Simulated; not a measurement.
# RaBr2 (CdI2 type): response to moved atoms and strain

Aim: move atoms of RaBr2 (CdI2 type) or strain its cell, and read the forces, the stress and the rise in energy. The start comes from a prototype table, not from a measured structure.

Method: DFT PBEsol, scalar-relativistic, plane waves, PAW.

### 1 The structure to begin with

Symmetry: P-3m1, No. 164, trigonal system. The conventional cell has a = 5.055 Å, b = 5.055 Å, c = 8.907 Å, α = 90.00°, β = 90.00°, γ = 120.00°. Ra (site symmetry -3m) is surrounded by 6 Br at 3.28 Å. Br (site symmetry 3m) has 3 Ra at 3.28 Å as nearest neighbours.

Coordinates:

```cif
data_structure
_symmetry_space_group_name_H-M 'P 1'
_symmetry_Int_Tables_number 1
_cell_length_a 5.0546
_cell_length_b 5.0546
_cell_length_c 8.9074
_cell_angle_alpha 90.000
_cell_angle_beta 90.000
_cell_angle_gamma 120.000
_cell_volume 197.09
loop_
_atom_site_label
_atom_site_type_symbol
_atom_site_fract_x
_atom_site_fract_y
_atom_site_fract_z
_atom_site_occupancy
Ra1 Ra 0.00000 0.00000 0.00000 1
Br1 Br 0.33333 0.66667 0.16829 1
Br2 Br 0.66667 0.33333 0.83171 1
```

An earlier run at PBEsol left this cell at 65.696 Å³/atom and -0.01 GPa (6×6×4 mesh).

The changes: atom 1 (Ra) moved 0.05 Å along y; strain e3 = +0.01, atoms carried along.

### 2 Atom 1 (Ra) moved 0.05 Å along y

Contents of input.yaml:

```yaml
crystal:
  lattice:
    - [5.0546469397, 0.0, 0.0]
    - [-2.5273234698, 4.3774526569, 0.0]
    - [0.0, 0.0, 8.907390687]
  atoms:
    - { symbol: Ra, position: [0.005711084, 0.0114221681, 0.0] }
    - { symbol: Br, position: [0.3333333333, 0.6666666667, 0.1682882032] }
    - { symbol: Br, position: [0.6666666667, 0.3333333333, 0.8317117968] }
basis:
  ecutwfc: 600
  ecutrho_ratio: 5
kpoints:
  mp_grid: { grid: [6, 6, 4] }
hamiltonian:
  xc: pbesol
scf:
  occupations: { method: gaussian, width: 0.05 }
output:
  forces: true
  stress: true
  eigenvalues: true
  write_density: true
  write_potential: true
  elf: true
  volumetric_format: npy
```

Launch:

```
$ dft run input.yaml --threads 4 --pin off --max-ram 4096MiB --backend cpu --events-out ev --progress --plain --runs-dir out
```

Log (excerpt; [...] marks lines left out):

```text
Warning: RAYON_NUM_THREADS=4 ignored (pool sized by the plan → 4); use --threads N
[...]
Pseudopotentials: kind: paw
Pseudopotential: Ra, paw, valence charge 20, recommended cutoff 540 eV (normal), Ra.paw
Pseudopotential: Br, paw, valence charge 7, recommended cutoff 420 eV (normal), Br.paw
Functional definition: PBEsol
[...]
Crystal: 3 atoms, lattice volume = 197.089 Å³
Basis set: ecut = 600 eV, 6545 PW (Γ), exchange–correlation on 96×96×160 points (8 copies of the dense FFT grid, shifted against one another)
Bands: 21, of which v1, the nominal top of the filled ones, is band 17 counted from 1 (16 counted from 0)
Symmetry: 2 space group operations
Space group: Cm (ITA 8), of the structure as read, at distance tolerance 5.8e-5 Å
k-points: 47 of 144 (time reversal used)
[...]
SCF iter   1: F=—  HF=-20664.839234 eV  |F-HF|=—  |Δ(HF+E_count)|=         —  Δρ=1.58e-2  dr2=1.29e0  ethr=3.10e-3  ⟨swp⟩=9.5  Hψ=6476  notcnv=0
[...]
SCF iter   7: F=-20664.509415 eV  HF=-20664.509415 eV  |F-HF|=6.25e-8  |Δ(HF+E_count)|=   4.12e-6  Δρ=3.86e-6  dr2=3.53e-8  ethr=2.94e-10  ⟨swp⟩=15.9  Hψ=9736  notcnv=0
[...]
WARN: The output density's exchange-correlation potential varies sharply where the density is thin. Do not read a vacuum level from v_tot or v_xc, or from such a field of the output density. On a cell that repeats whose density bears no net charge and no dipole along the vacuum's axis use [...]
SCF converged after 7 iterations
Free energy (F): -20664.509415 eV
[...]
E sigma→0 (E₀):  -20664.509415 eV
Fermi energy:    1.569347 eV
[...]
--- Forces (eV/Å), atoms counted from 1 ---
  atom   1  Ra    -0.00000000    -0.15610138    -0.00037575
  atom   2  Br     0.00000000     0.08308073     0.00461217
  atom   3  Br     0.00000000     0.07301316    -0.00423764
[...]
--- Stress (GPa, compression-positive) ---
       -0.003877       0.000000       0.000000
        0.000000       0.009350       0.012277
        0.000000       0.012277       0.001353
  P = ⅓ Tr σ = 0.0023 GPa (0.023 kbar)
--- Band table (eV; the first three rows and the last of 47) ---
  k-point 0: bands = ["-61.8897", "-61.8806", "-61.8805", "-61.8587", "-61.8587", "-27.9430", "-13.1207", "-13.1116", "-9.6627", "-9.6622", "-9.5005", "-1.7608", "-1.7315", "-1.7308", "-0.8457", "-0.8451", "-0.8265", "3.8691", "5.3062", "5.3084", "6.2043"]
[...]
```

It took 10 s on 4 threads of an Arm CPU, shared host; peak memory 0.97 GiB.

Result: volume 65.696 Å³/atom, pressure 0.00 GPa, mesh gap 4.60 eV.

Forces on the atoms, as numbers:

```csv
atom,x (eV/Å),y (eV/Å),z (eV/Å)
Ra1,0.000,-0.156,0.000
Br2,0.000,0.083,0.005
Br3,0.000,0.073,-0.004
```

Axes a, b and c in the maps are those of this run's conventional cell (a, b, c = 8.755, 5.055, 8.907 Å).

Density in the ac plane at y = 0.000 (fractional), which holds Ra and Br.

Values in e/Å³, 12 rows by 12 columns:
```
 2.33  0.71  0.06  0.01  0.01  0.02  0.08  0.53  1.05  0.55  0.18  0.92
 0.12  0.06  0.02  0.01  0.00  0.01  0.13  1.06  0.14  1.12  0.16  0.08
 0.01  0.01  0.01  0.00  0.00  0.01  0.06  0.54  1.06  0.54  0.07  0.01
 0.00  0.00  0.00  0.00  0.00  0.00  0.01  0.06  0.11  0.06  0.01  0.00
 0.00  0.00  0.00  0.00  0.00  0.00  0.00  0.00  0.01  0.00  0.00  0.00
 0.00  0.00  0.00  0.00  0.00  0.00  0.00  0.00  0.00  0.00  0.00  0.00
 0.00  0.00  0.00  0.00  0.01  0.00  0.00  0.00  0.00  0.00  0.00  0.00
 0.00  0.00  0.01  0.06  0.11  0.06  0.01  0.00  0.00  0.00  0.00  0.00
 0.01  0.01  0.07  0.54  1.06  0.54  0.06  0.01  0.00  0.00  0.01  0.01
 0.12  0.07  0.16  1.12  0.14  1.06  0.13  0.01  0.00  0.01  0.02  0.07
 2.33  0.72  0.15  0.54  1.05  0.53  0.08  0.02  0.01  0.02  0.09  0.93
37.19  2.25  0.15  0.08  0.13  0.07  0.16  0.07  0.13  0.08  0.21  3.83
```
Columns run along a and rows up along c, over one cell in 12 and 12 even steps from the bottom left corner. Atoms in the plane (fractional): Ra at (0.99, 0.00), Br at (0.67, 0.83), Br at (0.33, 0.17).

ELF in the same plane.

Ten even steps from '0' (0.00) to '9' (0.87):
```
148720012100168999832773
888500000001589879972378
763100000003799201994136
100000000004799303996101
000000000003689999986200
000000000002478999874200
000000000000245676542100
000000000000012333210000
000000000000000000000000
000000000000000000000000
000000000000000000000000
000001233321000000000000
000024567654200000000000
000247899987420000000000
000268999998630000000000
100169930399740000000001
762159910299730000000147
887227997898510000001688
147613899986100121004873
017720367641014676304850
```
Columns run along a and rows up along c, over one cell in 24 and 20 even steps from the bottom left corner. Atoms in the plane (fractional): Ra at (0.99, 0.00), Br at (0.67, 0.83), Br at (0.33, 0.17).

Both are smooth fields of the valence electrons: close to the nuclei they are not physical.

Outside the cores ELF peaks at 0.89 in the shell around Br, 0.9 Å from Br; 0.75 beside Ra, off the lines to its neighbours, 1.2 Å from Ra.

### 3 Strain e3 = +0.01, atoms carried along

Contents of input.yaml:

```yaml
crystal:
  lattice:
    - [5.0546469397, 0.0, 0.0]
    - [-2.5273234698, 4.3774526569, 0.0]
    - [0.0, 0.0, 8.9964645939]
  atoms:
    - { symbol: Ra, position: [0.0, 0.0, 0.0] }
    - { symbol: Br, position: [0.3333333333, 0.6666666667, 0.1682882032] }
    - { symbol: Br, position: [0.6666666667, 0.3333333333, 0.8317117968] }
basis:
  ecutwfc: 600
  ecutrho_ratio: 5
kpoints:
  mp_grid: { grid: [6, 6, 4] }
hamiltonian:
  xc: pbesol
scf:
  occupations: { method: gaussian, width: 0.05 }
output:
  forces: true
  stress: true
  eigenvalues: true
```

Launch:

```
$ dft run input.yaml --threads 4 --pin off --max-ram 4096MiB --backend cpu --events-out ev --progress --plain --runs-dir out
```

Log (excerpt; [...] marks lines left out):

```text
Warning: RAYON_NUM_THREADS=4 ignored (pool sized by the plan → 4); use --threads N
[...]
[... 4 set-up lines as earlier in the session ...]
[...]
Crystal: 3 atoms, lattice volume = 199.060 Å³
Basis set: ecut = 600 eV, 6629 PW (Γ), exchange–correlation on 96×96×162 points (8 copies of the dense FFT grid, shifted against one another)
Bands: 21, of which v1, the nominal top of the filled ones, is band 17 counted from 1 (16 counted from 0)
Symmetry: 12 space group operations
Space group: P-3m1 (ITA 164), of the structure as read, at distance tolerance 5.8e-5 Å
k-points: 24 of 144
[...]
SCF iter   1: F=—  HF=-20664.840428 eV  |F-HF|=—  |Δ(HF+E_count)|=         —  Δρ=1.57e-2  dr2=1.28e0  ethr=3.10e-3  ⟨swp⟩=9.4  Hψ=3279  notcnv=0
[...]
SCF iter   7: F=-20664.512717 eV  HF=-20664.512717 eV  |F-HF|=6.19e-8  |Δ(HF+E_count)|=   3.91e-6  Δρ=3.42e-6  dr2=2.98e-8  ethr=2.94e-10  ⟨swp⟩=9.6  Hψ=3184  notcnv=0
[...]
SCF converged after 7 iterations
Free energy (F): -20664.512717 eV
[...]
E sigma→0 (E₀):  -20664.512717 eV
Fermi energy:    1.501687 eV
[...]
--- Forces (eV/Å), atoms counted from 1 ---
  atom   1  Ra     0.00000000    -0.00000000     0.00000000
  atom   2  Br    -0.00000000    -0.00000000    -0.03198452
  atom   3  Br     0.00000000     0.00000000     0.03198452
[...]
--- Stress (GPa, compression-positive) ---
       -0.104822       0.000000       0.000000
        0.000000      -0.104822       0.000000
        0.000000       0.000000      -0.086740
  P = ⅓ Tr σ = -0.0988 GPa (-0.988 kbar)
--- Band table (eV; the first three rows and the last of 24) ---
  k-point 0: bands = ["-61.9789", "-61.9700", "-61.9700", "-61.9487", "-61.9487", "-28.0291", "-13.1800", "-13.1664", "-9.7416", "-9.7416", "-9.5840", "-1.8195", "-1.7764", "-1.7764", "-0.9121", "-0.9121", "-0.8909", "3.8011", "5.2338", "5.2338", "6.1150"]
[...]
```

It took 2.8 s on 4 threads of an Arm CPU, shared host; peak memory 0.95 GiB.

Result: volume 66.353 Å³/atom, pressure -0.10 GPa, mesh gap 4.60 eV.

Forces on the atoms, as numbers:

```csv
atom,x (eV/Å),y (eV/Å),z (eV/Å)
Br2,0.000,0.000,-0.032
Br3,0.000,0.000,0.032
```

### 4 The distortions side by side

| change | change of free energy (meV/atom) | largest force (eV/Å) | largest change of stress (GPa) |
| --- | --- | --- | --- |
| atom 1 (Ra) moved 0.05 Å along y | 1.30 | 0.156 | 0.02 |
| strain e3 = +0.01, atoms carried along | 0.20 | 0.032 | 0.09 |

Moving atom 1 by 0.05 Å meets a restoring force of 0.156 eV/Å along the move, a force constant of about 3.1 eV/Å². The strain e3 = +0.01 changes that stress component by -0.08 GPa (compression positive), a ratio of 8 GPa; that is a secant over a finite strain with the atoms carried along, not the elastic constant. The largest change, -0.09 GPa, is in component yy. Not one of these changes lowers the energy; other distortions weren't tried. Spin–orbit coupling is left out, though the cell holds Ra. No dispersion term is included, so distances between weakly bound layers or units are the least certain numbers.
